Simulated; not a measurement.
**CCSD/6-31G(d) (spherical functions) run of C5H8O2 (ethyl acrylate)**

Aim: the electronic atomisation energy of C5H8O2 (ethyl acrylate) at CCSD/6-31G* (spherical functions), from 4 runs. 

The results are computed with an electronic-structure code.

51 further runs of the same task are left out: 51 set aside as unsound or not needed.

### 1 The molecule

C5H8O2: 15 atoms, total charge 0, spin state singlet. SMILES: `C=CC(=O)OCC`. The shape is that of a PBE0-D4/def2-TZVP optimisation. This is one conformer, not always the lowest.

Bond lengths: C1–C2 1.326 Å, C2–C3 1.477 Å, C3–O4 1.205 Å, C3–O5 1.338 Å, O5–C6 1.431 Å, C6–C7 1.505 Å, C1–H8 1.083 Å, C1–H9 1.084 Å, C2–H10 1.084 Å, C6–H11 1.093 Å, C6–H12 1.093 Å, C7–H13 1.092 Å, C7–H14 1.092 Å, C7–H15 1.092 Å. Some angles: C1–C2–C3 124.5°, C2–C3–O4 123.2°, C2–C3–O5 113.2°, O4–C3–O5 123.6°, C3–O5–C6 115.6°, O5–C6–C7 107.7°, C1–C2–H10 122.0°, C3–C2–H10 113.5°, C2–C1–H8 121.2°, C2–C1–H9 121.1°.

### 2 The energy at CCSD/6-31G(d) (spherical functions)

job.yaml

```yaml
crystal:
  periodic: [false, false, false]
  atoms:
    - {symbol: C, position_ang: [-0.878700, 2.483100, -0.531070]}
    - {symbol: C, position_ang: [-1.003580, 1.496170, -1.408270]}
    - {symbol: C, position_ang: [-0.545410, 0.110730, -1.178610]}
    - {symbol: O, position_ang: [-0.675010, -0.769630, -1.991360]}
    - {symbol: O, position_ang: [0.024980, -0.064590, 0.018680]}
    - {symbol: C, position_ang: [0.487550, -1.389780, 0.296030]}
    - {symbol: C, position_ang: [1.095530, -1.384320, 1.672280]}
    - {symbol: H, position_ang: [-0.416860, 2.319640, 0.435120]}
    - {symbol: H, position_ang: [-1.235830, 3.481030, -0.756870]}
    - {symbol: H, position_ang: [-1.463750, 1.644850, -2.378220]}
    - {symbol: H, position_ang: [-0.356400, -2.080430, 0.223730]}
    - {symbol: H, position_ang: [1.211090, -1.678650, -0.470410]}
    - {symbol: H, position_ang: [0.359580, -1.094020, 2.424490]}
    - {symbol: H, position_ang: [1.936570, -0.690430, 1.726120]}
    - {symbol: H, position_ang: [1.460260, -2.383700, 1.918360]}
basis:
  gaussian: {orbitals: 6-31G_st_-spherical.json}
correlation: {method: ccsd, frozen_orbitals: {C: 1, H: 0, O: 1}}
accuracy: high
scf: {omitted_lower_state_checks: [cluster_reference, increment]}
```

The basis set 6-31G* is read from a file made from the Basis Set Exchange's data (not shown).

Launch:

```
dft run job.yaml --threads 1 --pin off --max-ram 3480MiB --events-out events.jsonl --progress --plain --runs-dir runs
```

The log of the run, shortened:

```text
Warning: RAYON_NUM_THREADS=1 ignored (pool sized by the plan → 1); use --threads N
Functional definition: HF
  name "HF"
[...]
2847 factors; integrals over basis functions are off by at most 2.4e-8 eV
[...]
mean field -9353.00724396 eV, -343.7166765195 hartree, gradient 1.9e-8 eV, S^2 0.000000; 0 other end points of the search recorded, 0 dependent functions left out; unrestricted orbitals would lower it
7 core orbitals not correlated: weight in the atoms' cores, before any rotation towards them, 1.000 or more for the frozen orbitals, at most 0.000 for the correlated occupied ones
reference -9353.00724396 eV, -343.7166765195 hartree; 20, 20 occupied and 87, 87 virtual orbitals, 2847 factors
second order -26.50496465 eV of doubles, -0.00000000 eV of singles
cycle   1  -26.96199790 eV  change   -4.6e-1 eV  update   1.3e-1
[...]
cycle  22  -27.95504013 eV  change   -1.2e-9 eV  update   3.3e-9
Total energy: -9380.96228409 eV, -344.7440052957 hartree
Checks for a lower state left out: cluster_reference, increment
```

Wall time 37 s (1 thread of Intel Xeon 6975P-C (Granite Rapids), shared host); peak memory 1.3 GiB.

### 3 The C atom

run.yaml

```yaml
crystal:
  periodic: [false, false, false]
  atoms:
    - symbol: C
      position_ang: [0.000000, 0.000000, 0.000000]
basis:
  gaussian:
    orbitals: 6-31G_st_-spherical.json
magnetization:
  spin_polarized: true
  initial_magnetization: 2
correlation:
  method: ccsd
  frozen_orbitals: {C: 1}
accuracy: high
scf:
  omitted_lower_state_checks: [cluster_reference, increment]
```

The basis set 6-31G* is read from a file made from the Basis Set Exchange's data (not shown).

Launch:

```
dft run run.yaml --threads 1 --pin off --max-ram 3480MiB --events-out events.jsonl --progress --plain --runs-dir runs
```

The log of the run, shortened:

```text
Warning: RAYON_NUM_THREADS=1 ignored (pool sized by the plan → 1); use --threads N
[... 2 set-up lines as earlier in the session ...]
[...]
96 factors; integrals over basis functions are off by at most 1.1e-9 eV
[...]
mean field -1025.34072536 eV, -37.6805766559 hartree, gradient 9.8e-8 eV, S^2 2.004711; 3 other end points of the search recorded, 0 dependent functions left out
1 core orbitals not correlated: weight in the atoms' cores, before any rotation towards them, 1.000 or more for the frozen orbitals, at most 0.000 for the correlated occupied ones
reference -1025.34072536 eV, -37.6805766559 hartree; 3, 1 occupied and 10, 12 virtual orbitals, 96 factors
second order -1.38407350 eV of doubles, -0.00000000 eV of singles
cycle   1  -1.72644698 eV  change   -3.4e-1 eV  update   4.3e-2
[...]
cycle  14  -1.89880599 eV  change   3.9e-10 eV  update  3.2e-10
Total energy: -1027.23953135 eV, -37.7503564890 hartree
Checks for a lower state left out: cluster_reference, increment
```

Run time: 0.12 s. Hardware: 1 thread of Intel Xeon 6975P-C (Granite Rapids), shared host.

### 4 The H atom: a single-point energy at UHF/6-31G(d) (spherical functions)

run.yaml

```yaml
crystal:
  periodic: [false, false, false]
  atoms:
    - {symbol: H, position_ang: [0.000000, 0.000000, 0.000000]}
basis:
  gaussian: {orbitals: "6-31G*"}
magnetization: {spin_polarized: true, initial_magnetization: 1}
accuracy: high
hamiltonian: {xc: hf}
```

Run the same way, it converges to -0.49823 Eh (log not shown).

### 5 The O atom

run.yaml

```yaml
crystal:
  periodic: [false, false, false]
  atoms:
    - {symbol: O, position_ang: [0.000000, 0.000000, 0.000000]}
basis:
  gaussian:
    orbitals: 6-31G_st_-spherical.json
magnetization:
  spin_polarized: true
  initial_magnetization: 2
correlation:
  method: ccsd
  frozen_orbitals: {O: 1}
accuracy: high
scf:
  omitted_lower_state_checks: [cluster_reference, increment]
```

The basis set 6-31G* is read from a file made from the Basis Set Exchange's data (not shown).

Run the same way, it converges to -74.89391 Eh (log not shown).

### 6 Outcome

At CCSD/6-31G* (spherical functions), 7 core orbitals frozen:

| quantity | value |
| --- | --- |
| molecule: total energy | -344.74401 Eh |
| molecule: correlation energy (7 core orbitals frozen) | -1027.3 mEh |
| molecule: T1 diagnostic | 0.014 |
| C atom: total energy | -37.75036 Eh |
| C atom: correlation energy (1 core orbital frozen) | -69.8 mEh |
| C atom: ⟨S²⟩ of the reference determinant | 2.005 |
| C atom: T1 diagnostic | 0.006 |
| H atom: total energy | -0.49823 Eh |
| H atom: ⟨S²⟩ | 0.750 |
| O atom: total energy | -74.89391 Eh |
| O atom: correlation energy (1 core orbital frozen) | -110.7 mEh |
| O atom: ⟨S²⟩ of the reference determinant | 2.006 |
| O atom: T1 diagnostic | 0.005 |
| electronic atomisation energy | 60.370 eV |

In words: Taking the molecule apart into free atoms costs 60.37 eV (5825 kJ/mol), before zero-point energy and without spin-orbit coupling. The restricted solution (molecule) is unstable to spin breaking: an unrestricted one lies lower.
